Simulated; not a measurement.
# BeH2: how the settings move a single-point run, part 2 of 2

How sensitive is a single-point run of BeH2 to its settings? A reference run comes first, then six runs with altered input. The cell is built on a prototype (fluorite) and needn't be the phase found in nature.

Reference level DFT, PBEsol, plane waves, PAW.

## 6. Changed: n_extra_bands 24

input.yaml

```yaml
crystal:
  lattice:
    - [0.0, 1.9749473532, 1.9749473532]
    - [1.9749473532, 0.0, 1.9749473532]
    - [1.9749473532, 1.9749473532, 0.0]
  atoms:
    - { symbol: Be, position: [0.0, 0.0, 0.0] }
    - { symbol: H, position: [0.25, 0.25, 0.25] }
    - { symbol: H, position: [0.75, 0.75, 0.75] }
kpoints:
  mp_grid: { grid: [8, 8, 8] }
hamiltonian:
  xc: pbesol
scf:
  occupations: { method: fermi_dirac, width: 0.02 }
  n_extra_bands: 24
output:
  forces: true
  stress: true
  eigenvalues: true
```

On the command line:

```
$ dft run input.yaml --threads 4 --pin off --max-ram 3686MiB --backend cpu --events-out ev --progress --plain --runs-dir out
```

Output:

```text
Warning: RAYON_NUM_THREADS=4 ignored (pool sized by the plan → 4); use --threads N
scf.n_extra_bands = 24 over 2 filled bands (N_el = 4.0): the run solves 26 bands
Engine: dft, aarch64-unknown-linux-gnu
Pseudopotentials: kind: paw
Pseudopotential: Be, paw, valence charge 2, recommended cutoff 420 eV (normal), Be.paw
Pseudopotential: H, paw, valence charge 1, recommended cutoff 420 eV (normal), H.paw
Functional definition: PBEsol
  exchange = pbesol_x
  correlation = pbesol_c
Crystal: 3 atoms, lattice volume = 15.406 Å³
Basis set: ecut = 420 eV, 307 PW (Γ), exchange–correlation on 40×40×40 points (8 copies of the dense FFT grid, shifted against one another)
Bands: 26, of which v1, the nominal top of the filled ones, is band 2 counted from 1 (1 counted from 0)
Symmetry: 48 space group operations
Space group: Fm-3m (ITA 225), of the structure as read, at distance tolerance 2.5e-5 Å
k-points: 29 of 512
Non-local potential: Be, projectors of the file, l = 0: 2, l = 1: 2, l = 2: 1
Non-local potential: H, projectors of the file, l = 0: 2, l = 1: 1
PAW form: soft (Blöchl's): semilocal exchange-correlation on the pseudo side does not see the compensation charge
PAW frozen core: Be, regenerated for the run's functional, and the local potential with it (the file was generated under x = pbe(κ = 0.804, μ = 0.2195149727645171), c = pbe(β = 0.06672455060314922))
PAW one-centre angular grid: Be, 110 points (default); XC on 64 Gauss nodes
PAW one-centre angular grid: H, 110 points (default); XC on 64 Gauss nodes
Initial density: superposition of atomic densities (neutral atoms: chi_scale 0, normalization atom), corrected by the library's trained network
Initial wavefunctions: pseudopotential atomic-orbital guess
Functional: x = pbesol(κ = 0.804, μ = 0.12345679012345678), c = pbesol(β = 0.046)
SCF iter   1: F=—  HF=-120.465965 eV  |F-HF|=—  |Δ(HF+E_count)|=         —  Δρ=1.01e-2  dr2=1.08e-2  ethr=1.77e-3  ⟨swp⟩=4.8  Hψ=2924  notcnv=0  defer=343
preconditioner: auto → none  [insulator: Δε(μ)=0.591 eV  Ē_g=43.375 eV  σ=0.020 eV  W_gap=1.00  n_scr=0 (ndim 8)  ℏωp=18.9 eV  f_vac=0.000  D(μ)=0.00/eV (n_scr^D=0)  ε∞_Penn≈1.2]
SCF iter   2: F=—  HF=-120.464596 eV  |F-HF|=—  |Δ(HF+E_count)|=   1.37e-3  Δρ=4.23e-3  dr2=2.01e-3  ethr=2.71e-4  ⟨swp⟩=1.2  Hψ=991  notcnv=0  defer=457
SCF iter   3: F=—  HF=-120.464331 eV  |F-HF|=—  |Δ(HF+E_count)|=   2.65e-4  Δρ=1.95e-4  dr2=4.84e-6  ethr=5.03e-5  ⟨swp⟩=2.0  Hψ=286  notcnv=0  defer=538
SCF iter   4: F=—  HF=-120.464345 eV  |F-HF|=—  |Δ(HF+E_count)|=   1.36e-5  Δρ=2.06e-5  dr2=5.54e-8  ethr=1.21e-7  ⟨swp⟩=2.0  Hψ=244  notcnv=0  defer=542
iter 5 did not close the SCF: its close was put off for the readings that it lacked (scf_convergence_deferred on its scf_iter line)
SCF iter   5: F=-120.464345 eV  HF=-120.464345 eV  |F-HF|=1.44e-10  |Δ(HF+E_count)|=  9.03e-11  Δρ=2.36e-6  dr2=3.08e-10  ethr=1.38e-9  ⟨swp⟩=1.9  Hψ=238  notcnv=0  defer=542
SCF iter   6: F=-120.464345 eV  HF=-120.464345 eV  |F-HF|=2.42e-13  |Δ(HF+E_count)|=  1.81e-10  Δρ=6.74e-8  dr2=2.90e-13  ethr=7.71e-12  ⟨swp⟩=5.5  Hψ=3893  notcnv=0
SCF 1 converged in 6 iterations: F = -120.464345 eV  dr2 = 2.90e-13
SCF converged after 6 iterations
Free energy (F): -120.464345 eV
Harris-Foulkes:  -120.464345 eV  (|F-HF|=2.42e-13)
Internal energy: -120.464345 eV  (E = F + TS)
E sigma→0 (E₀):  -120.464345 eV
Entropy (-TS):   -0.000000 eV (-0.000 meV/atom)
Fermi energy:    6.307777 eV
--- Per-component energies (eV) ---
  E_band       = -2.242247
  E_kinetic    = 47.171252
  E_local      = -16.859823  (includes V_loc(G=0)·N_el)
  E_nonlocal   = 6.784796
  E_hartree    = 3.473762
  E_xc         = -37.330491
  E_vxc        = -43.985512  (∫ρ·V_xc dr)
  E_paw        = -57.900890  (= ΣΔE_a)
  E_vpaw       = -2.298188  (= ΣTr[D̂ρ^β])
  E_aug_tail   = -0.002297  (compensation charges beyond the density's cutoff)
  E_ewald      = -65.810186
  E_core_change = 0.009531  (= ΣΔE_core)
  E_smearing   = -0.000000  (= −TS)
  E_closure    = -0.000000  (closes the sum)
  Σ components = -120.464345   (vs F -120.464345, Δ=0.00e0)
--- Forces (eV/Å), atoms counted from 1 ---
  atom   1  Be    -0.00000000     0.00000000     0.00000000
  atom   2  H     -0.00000000     0.00000000     0.00000000
  atom   3  H     -0.00000000     0.00000000    -0.00000000
  max |Σ_I F_I| component: 8.67e-19 eV/Å
--- Stress (GPa, compression-positive) ---
       -1.085678      -0.000000       0.000000
        0.000000      -1.085678      -0.000000
        0.000000      -0.000000      -1.085678
  P = ⅓ Tr σ = -1.0857 GPa (-10.857 kbar)
--- Band table (eV; the first three rows and the last of 29) ---
  k-point 0: bands = ["-7.8089", "10.2221", "15.5817", "15.5817", "15.5817", "21.0888", "21.0888", "21.0888", "25.9991", "30.6375", "30.7843", "30.7843", "30.7843", "31.3289", "31.3289", "59.2003", "59.2003", "59.2003", "67.5038", "67.5038", "67.5038", "69.3103", "69.3103", "70.0580", "70.0580", "70.0580"]
  k-point 1: bands = ["-7.4387", "8.8984", "14.2287", "15.0289", "15.0289", "21.9977", "21.9977", "23.2609", "25.0477", "27.5561", "27.5561", "30.2669", "34.4323", "35.9667", "35.9667", "56.2366", "56.5861", "56.5861", "63.6886", "63.6886", "68.6449", "68.8480", "68.8480", "70.4929", "71.7221", "77.9162"]
  k-point 2: bands = ["-6.3275", "5.3205", "14.1631", "14.1631", "14.2672", "20.7628", "22.1736", "22.1736", "27.6086", "27.6086", "29.0835", "31.2757", "40.7406", "41.8887", "41.8887", "49.8185", "49.8185", "52.4067", "63.4212", "63.4212", "64.0586", "70.0405", "70.0405", "71.7814", "71.9149", "75.3025"]
  k-point 28: bands = ["-0.0220", "-0.0220", "5.9692", "7.3135", "18.1313", "18.1313", "20.2510", "27.8070", "35.0492", "35.0492", "39.6378", "40.8009", "40.8009", "43.1347", "43.2071", "47.1222", "51.6386", "56.0136", "56.0136", "57.8441", "57.8441", "60.3628", "61.7295", "62.9345", "62.9345", "63.4511"]
```

Wall time 0.29 s (4 threads of Arm Neoverse V1, shared host); peak memory 0.25 GiB.

Energy and cycle count are those of the reference, so the change (band count) left the result and the number of cycles as they were.

## 7. Changing settings: ecutwfc 750

input.yaml

```yaml
crystal:
  lattice:
    - [0.0, 1.9749473532, 1.9749473532]
    - [1.9749473532, 0.0, 1.9749473532]
    - [1.9749473532, 1.9749473532, 0.0]
  atoms:
    - { symbol: Be, position: [0.0, 0.0, 0.0] }
    - { symbol: H, position: [0.25, 0.25, 0.25] }
    - { symbol: H, position: [0.75, 0.75, 0.75] }
kpoints:
  mp_grid: { grid: [8, 8, 8] }
hamiltonian:
  xc: pbesol
scf:
  occupations: { method: fermi_dirac, width: 0.02 }
  n_extra_bands: 4
output:
  forces: true
  stress: true
  eigenvalues: true
basis:
  ecutwfc: 750
```

On the command line:

```
$ dft run input.yaml --threads 4 --pin off --max-ram 3686MiB --backend cpu --events-out ev --progress --plain --runs-dir out
```

Output:

```text
Warning: RAYON_NUM_THREADS=4 ignored (pool sized by the plan → 4); use --threads N
scf.n_extra_bands = 4 over 2 filled bands (N_el = 4.0): the run solves 6 bands
[... 7 set-up lines as earlier in the session ...]
Crystal: 3 atoms, lattice volume = 15.406 Å³
Basis set: ecut = 750 eV, 725 PW (Γ), exchange–correlation on 50×50×50 points (8 copies of the dense FFT grid, shifted against one another)
Bands: 6, of which v1, the nominal top of the filled ones, is band 2 counted from 1 (1 counted from 0)
[... 2 set-up lines as earlier in the session ...]
k-points: 29 of 512
[... 9 set-up lines as earlier in the session ...]
SCF iter   1: F=—  HF=-120.469779 eV  |F-HF|=—  |Δ(HF+E_count)|=         —  Δρ=9.95e-3  dr2=1.07e-2  ethr=1.77e-3  ⟨swp⟩=5.4  Hψ=1557  notcnv=0
preconditioner: auto → none  [insulator: Δε(μ)=0.590 eV  Ē_g=13.940 eV  σ=0.020 eV  W_gap=1.00  n_scr=0 (ndim 8)  ℏωp=18.9 eV  f_vac=0.000  D(μ)=0.00/eV (n_scr^D=0)  ε∞_Penn≈2.8]
SCF iter   2: F=—  HF=-120.468474 eV  |F-HF|=—  |Δ(HF+E_count)|=   1.31e-3  Δρ=4.13e-3  dr2=1.98e-3  ethr=2.67e-4  ⟨swp⟩=1.6  Hψ=424  notcnv=0  defer=3
SCF iter   3: F=—  HF=-120.468240 eV  |F-HF|=—  |Δ(HF+E_count)|=   2.34e-4  Δρ=1.81e-4  dr2=4.03e-6  ethr=4.95e-5  ⟨swp⟩=2.0  Hψ=243  notcnv=0  defer=5
SCF iter   4: F=—  HF=-120.468236 eV  |F-HF|=—  |Δ(HF+E_count)|=   3.89e-6  Δρ=1.83e-5  dr2=3.42e-8  ethr=1.01e-7  ⟨swp⟩=2.0  Hψ=215  notcnv=0  defer=5
iter 5 did not close the SCF: its close was put off for the readings that it lacked (scf_convergence_deferred on its scf_iter line)
SCF iter   5: F=-120.468236 eV  HF=-120.468236 eV  |F-HF|=5.57e-11  |Δ(HF+E_count)|=   3.15e-8  Δρ=2.42e-6  dr2=3.14e-10  ethr=8.55e-10  ⟨swp⟩=2.0  Hψ=219  notcnv=0  defer=5
SCF iter   6: F=-120.468236 eV  HF=-120.468236 eV  |F-HF|=4.26e-14  |Δ(HF+E_count)|=  6.78e-11  Δρ=3.36e-8  dr2=9.14e-14  ethr=7.86e-12  ⟨swp⟩=1.4  Hψ=517  notcnv=0
SCF 1 converged in 6 iterations: F = -120.468236 eV  dr2 = 9.14e-14
SCF converged after 6 iterations
Free energy (F): -120.468236 eV
Harris-Foulkes:  -120.468236 eV  (|F-HF|=4.26e-14)
Internal energy: -120.468236 eV  (E = F + TS)
E sigma→0 (E₀):  -120.468236 eV
Entropy (-TS):   -0.000000 eV (-0.000 meV/atom)
Fermi energy:    6.306579 eV
--- Per-component energies (eV) ---
  E_band       = -2.244559
  E_kinetic    = 47.166011
  E_local      = -16.889806  (includes V_loc(G=0)·N_el)
  E_nonlocal   = 6.813796
  E_hartree    = 3.476256
  E_xc         = -37.325805
  E_vxc        = -43.979803  (∫ρ·V_xc dr)
  E_paw        = -57.908046  (= ΣΔE_a)
  E_vpaw       = -2.307285  (= ΣTr[D̂ρ^β])
  E_aug_tail   = 0.000013  (compensation charges beyond the density's cutoff)
  E_ewald      = -65.810186
  E_core_change = 0.009531  (= ΣΔE_core)
  E_smearing   = -0.000000  (= −TS)
  E_closure    = 0.000000  (closes the sum)
  Σ components = -120.468236   (vs F -120.468236, Δ=0.00e0)
--- Forces (eV/Å), atoms counted from 1 ---
  atom   1  Be    -0.00000000     0.00000000     0.00000000
  atom   2  H     -0.00000000    -0.00000000     0.00000000
  atom   3  H      0.00000000     0.00000000     0.00000000
  max |Σ_I F_I| component: 1.45e-19 eV/Å
--- Stress (GPa, compression-positive) ---
       -1.113305       0.000000      -0.000000
        0.000000      -1.113305       0.000000
       -0.000000      -0.000000      -1.113305
  P = ⅓ Tr σ = -1.1133 GPa (-11.133 kbar)
--- Band table (eV; the first three rows and the last of 29) ---
  k-point 0: bands = ["-7.8093", "10.2219", "15.5803", "15.5803", "15.5803", "21.0859"]
  k-point 1: bands = ["-7.4388", "8.8972", "14.2271", "15.0277", "15.0277", "21.9941"]
  k-point 2: bands = ["-6.3276", "5.3194", "14.1618", "14.1618", "14.2651", "20.7602"]
  k-point 28: bands = ["-0.0225", "-0.0225", "5.9681", "7.3122", "18.1290", "18.1290"]
```

It took 0.31 s on 4 threads of Arm Neoverse V1, shared host; peak memory 0.26 GiB.

Changing the cutoff moves the energy by -1.3 meV/atom. More plane waves (750 against 420 eV) lower the energy, so the reference carries about that much basis error.

## 8. Changed: ecutrho_ratio 12

input.yaml

```yaml
crystal:
  lattice:
    - [0.0, 1.9749473532, 1.9749473532]
    - [1.9749473532, 0.0, 1.9749473532]
    - [1.9749473532, 1.9749473532, 0.0]
  atoms:
    - { symbol: Be, position: [0.0, 0.0, 0.0] }
    - { symbol: H, position: [0.25, 0.25, 0.25] }
    - { symbol: H, position: [0.75, 0.75, 0.75] }
kpoints:
  mp_grid: { grid: [8, 8, 8] }
hamiltonian:
  xc: pbesol
scf:
  occupations: { method: fermi_dirac, width: 0.02 }
  n_extra_bands: 4
  max_iter: 89
output:
  forces: true
  stress: true
  eigenvalues: true
basis:
  ecutrho_ratio: 12
```

On the command line:

```
$ dft run input.yaml --threads 4 --pin off --max-ram 3686MiB --backend cpu --events-out ev --progress --plain --runs-dir out
```

Output:

```text
Warning: RAYON_NUM_THREADS=4 ignored (pool sized by the plan → 4); use --threads N
scf.n_extra_bands = 4 over 2 filled bands (N_el = 4.0): the run solves 6 bands
[... 7 set-up lines as earlier in the session ...]
Crystal: 3 atoms, lattice volume = 15.406 Å³
Basis set: ecut = 420 eV, 307 PW (Γ), exchange–correlation on 72×72×72 points (8 copies of the dense FFT grid, shifted against one another)
Bands: 6, of which v1, the nominal top of the filled ones, is band 2 counted from 1 (1 counted from 0)
[... 2 set-up lines as earlier in the session ...]
k-points: 29 of 512
[... 9 set-up lines as earlier in the session ...]
SCF iter   1: F=—  HF=-120.465987 eV  |F-HF|=—  |Δ(HF+E_count)|=         —  Δρ=1.02e-2  dr2=1.09e-2  ethr=1.77e-3  ⟨swp⟩=5.6  Hψ=1554  notcnv=0
preconditioner: auto → none  [insulator: Δε(μ)=0.591 eV  Ē_g=13.941 eV  σ=0.020 eV  W_gap=1.00  n_scr=0 (ndim 8)  ℏωp=18.9 eV  f_vac=0.000  D(μ)=0.00/eV (n_scr^D=0)  ε∞_Penn≈2.8]
SCF iter   2: F=—  HF=-120.464597 eV  |F-HF|=—  |Δ(HF+E_count)|=   1.39e-3  Δρ=4.21e-3  dr2=2.01e-3  ethr=2.71e-4  ⟨swp⟩=1.7  Hψ=425  notcnv=0  defer=3
SCF iter   3: F=—  HF=-120.464343 eV  |F-HF|=—  |Δ(HF+E_count)|=   2.53e-4  Δρ=1.76e-4  dr2=4.12e-6  ethr=5.02e-5  ⟨swp⟩=2.0  Hψ=234  notcnv=0  defer=5
SCF iter   4: F=—  HF=-120.464344 eV  |F-HF|=—  |Δ(HF+E_count)|=   3.20e-7  Δρ=1.77e-5  dr2=3.70e-8  ethr=1.03e-7  ⟨swp⟩=2.0  Hψ=215  notcnv=0  defer=5
iter 5 did not close the SCF: its close was put off for the readings that it lacked (scf_convergence_deferred on its scf_iter line)
SCF iter   5: F=-120.464344 eV  HF=-120.464344 eV  |F-HF|=6.85e-11  |Δ(HF+E_count)|=   2.94e-8  Δρ=2.45e-6  dr2=3.40e-10  ethr=9.25e-10  ⟨swp⟩=2.0  Hψ=221  notcnv=0  defer=5
SCF iter   6: F=-120.464344 eV  HF=-120.464344 eV  |F-HF|=4.26e-14  |Δ(HF+E_count)|=  6.42e-11  Δρ=2.72e-8  dr2=8.30e-14  ethr=8.51e-12  ⟨swp⟩=1.4  Hψ=513  notcnv=0
SCF 1 converged in 6 iterations: F = -120.464344 eV  dr2 = 8.30e-14
SCF converged after 6 iterations
Free energy (F): -120.464344 eV
Harris-Foulkes:  -120.464344 eV  (|F-HF|=4.26e-14)
Internal energy: -120.464344 eV  (E = F + TS)
E sigma→0 (E₀):  -120.464344 eV
Entropy (-TS):   -0.000000 eV (-0.000 meV/atom)
Fermi energy:    6.307775 eV
--- Per-component energies (eV) ---
  E_band       = -2.242251
  E_kinetic    = 47.171254
  E_local      = -16.862126  (includes V_loc(G=0)·N_el)
  E_nonlocal   = 6.784804
  E_hartree    = 3.473760
  E_xc         = -37.330490
  E_vxc        = -43.985514  (∫ρ·V_xc dr)
  E_paw        = -57.900891  (= ΣΔE_a)
  E_vpaw       = -2.298190  (= ΣTr[D̂ρ^β])
  E_aug_tail   = -0.000000  (compensation charges beyond the density's cutoff)
  E_ewald      = -65.810186
  E_core_change = 0.009531  (= ΣΔE_core)
  E_smearing   = -0.000000  (= −TS)
  E_closure    = -0.000000  (closes the sum)
  Σ components = -120.464344   (vs F -120.464344, Δ=0.00e0)
--- Forces (eV/Å), atoms counted from 1 ---
  atom   1  Be    -0.00000000     0.00000000     0.00000000
  atom   2  H      0.00000000     0.00000000     0.00000000
  atom   3  H      0.00000000    -0.00000000    -0.00000000
  max |Σ_I F_I| component: 2.17e-19 eV/Å
--- Stress (GPa, compression-positive) ---
       -1.085680       0.000000       0.000000
        0.000000      -1.085680       0.000000
        0.000000      -0.000000      -1.085680
  P = ⅓ Tr σ = -1.0857 GPa (-10.857 kbar)
--- Band table (eV; the first three rows and the last of 29) ---
  k-point 0: bands = ["-7.8089", "10.2221", "15.5817", "15.5817", "15.5817", "21.0888"]
  k-point 1: bands = ["-7.4387", "8.8984", "14.2287", "15.0289", "15.0289", "21.9977"]
  k-point 2: bands = ["-6.3275", "5.3205", "14.1631", "14.1631", "14.2672", "20.7628"]
  k-point 28: bands = ["-0.0220", "-0.0220", "5.9692", "7.3135", "18.1312", "18.1312"]
```

Wall time 0.3 s (4 threads of Arm Neoverse V1, shared host); peak memory 0.27 GiB.

Changing the numerical grids leaves the energy as it was (0.0 meV/atom).

## 9. Changed: ecutwfc 250

input.yaml

```yaml
crystal:
  lattice:
    - [0.0, 1.9749473532, 1.9749473532]
    - [1.9749473532, 0.0, 1.9749473532]
    - [1.9749473532, 1.9749473532, 0.0]
  atoms:
    - { symbol: Be, position: [0.0, 0.0, 0.0] }
    - { symbol: H, position: [0.25, 0.25, 0.25] }
    - { symbol: H, position: [0.75, 0.75, 0.75] }
kpoints:
  mp_grid: { grid: [8, 8, 8] }
hamiltonian:
  xc: pbesol
scf:
  occupations: { method: fermi_dirac, width: 0.02 }
  n_extra_bands: 4
output:
  forces: true
  stress: true
  eigenvalues: true
basis:
  ecutwfc: 250
```

On the command line:

```
$ dft run input.yaml --threads 4 --pin off --max-ram 3686MiB --backend cpu --events-out ev --progress --plain --runs-dir out
```

Output:

```text
Warning: basis.ecutwfc = 250 eV is below the records' recommended 420 eV, and the density's cutoff is lower with it unless basis.ecutrho_ratio is high enough to keep the records' density cutoff: compare with a run at a higher cutoff
Warning: RAYON_NUM_THREADS=4 ignored (pool sized by the plan → 4); use --threads N
scf.n_extra_bands = 4 over 2 filled bands (N_el = 4.0): the run solves 6 bands
[... 7 set-up lines as earlier in the session ...]
Crystal: 3 atoms, lattice volume = 15.406 Å³
Basis set: ecut = 250 eV, 137 PW (Γ), exchange–correlation on 30×30×30 points (8 copies of the dense FFT grid, shifted against one another)
Bands: 6, of which v1, the nominal top of the filled ones, is band 2 counted from 1 (1 counted from 0)
[... 2 set-up lines as earlier in the session ...]
k-points: 29 of 512
[... 9 set-up lines as earlier in the session ...]
SCF iter   1: F=—  HF=-120.346784 eV  |F-HF|=—  |Δ(HF+E_count)|=         —  Δρ=1.55e-2  dr2=1.64e-2  ethr=1.77e-3  ⟨swp⟩=5.2  Hψ=1509  notcnv=0
preconditioner: auto → none  [insulator: Δε(μ)=0.626 eV  Ē_g=13.943 eV  σ=0.020 eV  W_gap=1.00  n_scr=0 (ndim 8)  ℏωp=18.9 eV  f_vac=0.000  D(μ)=0.00/eV (n_scr^D=0)  ε∞_Penn≈2.8]
SCF iter   2: F=—  HF=-120.345379 eV  |F-HF|=—  |Δ(HF+E_count)|=   1.41e-3  Δρ=6.75e-3  dr2=2.93e-3  ethr=4.11e-4  ⟨swp⟩=1.0  Hψ=406  notcnv=0
SCF iter   3: F=—  HF=-120.345374 eV  |F-HF|=—  |Δ(HF+E_count)|=   4.74e-6  Δρ=3.87e-4  dr2=7.28e-6  ethr=7.33e-5  ⟨swp⟩=2.2  Hψ=235  notcnv=0  defer=5
SCF iter   4: F=—  HF=-120.345394 eV  |F-HF|=—  |Δ(HF+E_count)|=   1.98e-5  Δρ=3.22e-5  dr2=4.20e-8  ethr=1.82e-7  ⟨swp⟩=2.1  Hψ=221  notcnv=0  defer=5
iter 5 did not close the SCF: its close was put off for the readings that it lacked (scf_convergence_deferred on its scf_iter line)
SCF iter   5: F=-120.345394 eV  HF=-120.345394 eV  |F-HF|=2.84e-10  |Δ(HF+E_count)|=   6.91e-8  Δρ=3.31e-6  dr2=7.53e-10  ethr=1.05e-9  ⟨swp⟩=2.2  Hψ=227  notcnv=0  defer=5
SCF iter   6: F=-120.345394 eV  HF=-120.345394 eV  |F-HF|=5.12e-13  |Δ(HF+E_count)|=  3.27e-10  Δρ=1.72e-7  dr2=2.43e-12  ethr=1.88e-11  ⟨swp⟩=1.4  Hψ=515  notcnv=0
SCF 1 converged in 6 iterations: F = -120.345394 eV  dr2 = 2.43e-12
SCF converged after 6 iterations
Free energy (F): -120.345394 eV
Harris-Foulkes:  -120.345394 eV  (|F-HF|=5.12e-13)
Internal energy: -120.345394 eV  (E = F + TS)
E sigma→0 (E₀):  -120.345394 eV
Entropy (-TS):   -0.000000 eV (-0.000 meV/atom)
Fermi energy:    6.333508 eV
--- Per-component energies (eV) ---
  E_band       = -2.172330
  E_kinetic    = 47.093006
  E_local      = -16.351082  (includes V_loc(G=0)·N_el)
  E_nonlocal   = 6.465643
  E_hartree    = 3.416021
  E_xc         = -37.360605
  E_vxc        = -44.028570  (∫ρ·V_xc dr)
  E_paw        = -57.812772  (= ΣΔE_a)
  E_vpaw       = -2.188416  (= ΣTr[D̂ρ^β])
  E_aug_tail   = 0.005051  (compensation charges beyond the density's cutoff)
  E_ewald      = -65.810186
  E_core_change = 0.009531  (= ΣΔE_core)
  E_smearing   = -0.000000  (= −TS)
  E_closure    = 0.000000  (closes the sum)
  Σ components = -120.345394   (vs F -120.345394, Δ=0.00e0)
--- Forces (eV/Å), atoms counted from 1 ---
  atom   1  Be    -0.00000000     0.00000000    -0.00000000
  atom   2  H     -0.00000000    -0.00000000     0.00000000
  atom   3  H      0.00000000     0.00000000     0.00000000
  max |Σ_I F_I| component: 1.81e-19 eV/Å
--- Stress (GPa, compression-positive) ---
       -0.698611      -0.000000       0.000000
        0.000000      -0.698611       0.000000
        0.000000       0.000000      -0.698611
  P = ⅓ Tr σ = -0.6986 GPa (-6.986 kbar)
--- Band table (eV; the first three rows and the last of 29) ---
  k-point 0: bands = ["-7.8057", "10.3299", "15.6102", "15.6102", "15.6102", "21.1044"]
  k-point 1: bands = ["-7.4361", "8.9495", "14.2585", "15.0487", "15.0487", "22.0135"]
  k-point 2: bands = ["-6.3227", "5.3407", "14.1804", "14.1804", "14.3024", "20.8163"]
  k-point 28: bands = ["-0.0072", "-0.0072", "5.9766", "7.3309", "18.1723", "18.1723"]
```

Wall time 0.21 s (4 threads of Arm Neoverse V1, shared host); peak memory 0.23 GiB.

Changing the cutoff moves the energy by +39.7 meV/atom, and the pressure goes from -1.1 to -0.7 GPa. The lower cutoff gives the higher energy: the smaller basis describes the state less well. The log warns that the cutoff is under what these potentials recommend, so the shift is basis error.

## 10. Comparison

This closing draws on all 2 parts.

```tsv
run	ending	energy change	pressure (GPa)	gap (eV)	force (eV/Å)	cycles	time
reference	converged	0	-1.1	0.00	0.00	6	0.24 s
1: spin_polarized true, initial_magnetization 0.5	converged	0.0 meV/atom	-1.1	0.00	0.00	12	0.38 s
2: mp_grid.grid [8, 8, 1]	converged	-34.6 meV/atom	3.6	0.00	0.10	6	0.22 s
3: n_extra_bands 24	converged	0.0 meV/atom	-1.1	0.00	0.00	6	0.29 s
4: ecutwfc 750	converged	-1.3 meV/atom	-1.1	0.00	0.00	6	0.31 s
5: ecutrho_ratio 12	converged	0.0 meV/atom	-1.1	0.00	0.00	6	0.3 s
6: ecutwfc 250	converged	+39.7 meV/atom	-0.7	0.00	0.00	6	0.21 s
```

Residual by cycle in the longest SCF loop of each run; runs are numbered as in the table. The quantity is the density residual dr2, in eV.

```tsv
cycle	reference	run 1	run 2	run 3	run 4	run 5	run 6
1	0.0109	0.428	0.0163	0.0108	0.0107	0.0109	0.0164
2	0.00201	0.25	0.00388	0.00201	0.00198	0.00201	0.00293
3	4.1e-6	0.0908	3.5e-6	4.8e-6	4.0e-6	4.1e-6	7.3e-6
4	3.6e-8	7.4e-4	8.7e-8	5.5e-8	3.4e-8	3.7e-8	4.2e-8
5	3.2e-10	1.8e-4	4.3e-10	3.1e-10	3.1e-10	3.4e-10	7.5e-10
6	6.4e-14	1.3e-5	2.0e-12	2.9e-13	9.1e-14	8.3e-14	2.4e-12
7	-	3.2e-7	-	-	-	-	-
8	-	1.4e-7	-	-	-	-	-
9	-	1.4e-10	-	-	-	-	-
10	-	5.9e-12	-	-	-	-	-
11	-	1.4e-12	-	-	-	-	-
12	-	3.1e-13	-	-	-	-	-
```

What this shows: Of the converged runs whose energies compare with the reference's, «ecutwfc 250» moves the energy most (+39.7 meV/atom). Run 6 ran under the cutoff that the potentials recommend, as the log warns, so basis error is mixed into its values, and swamps them where the cutoff is far short.
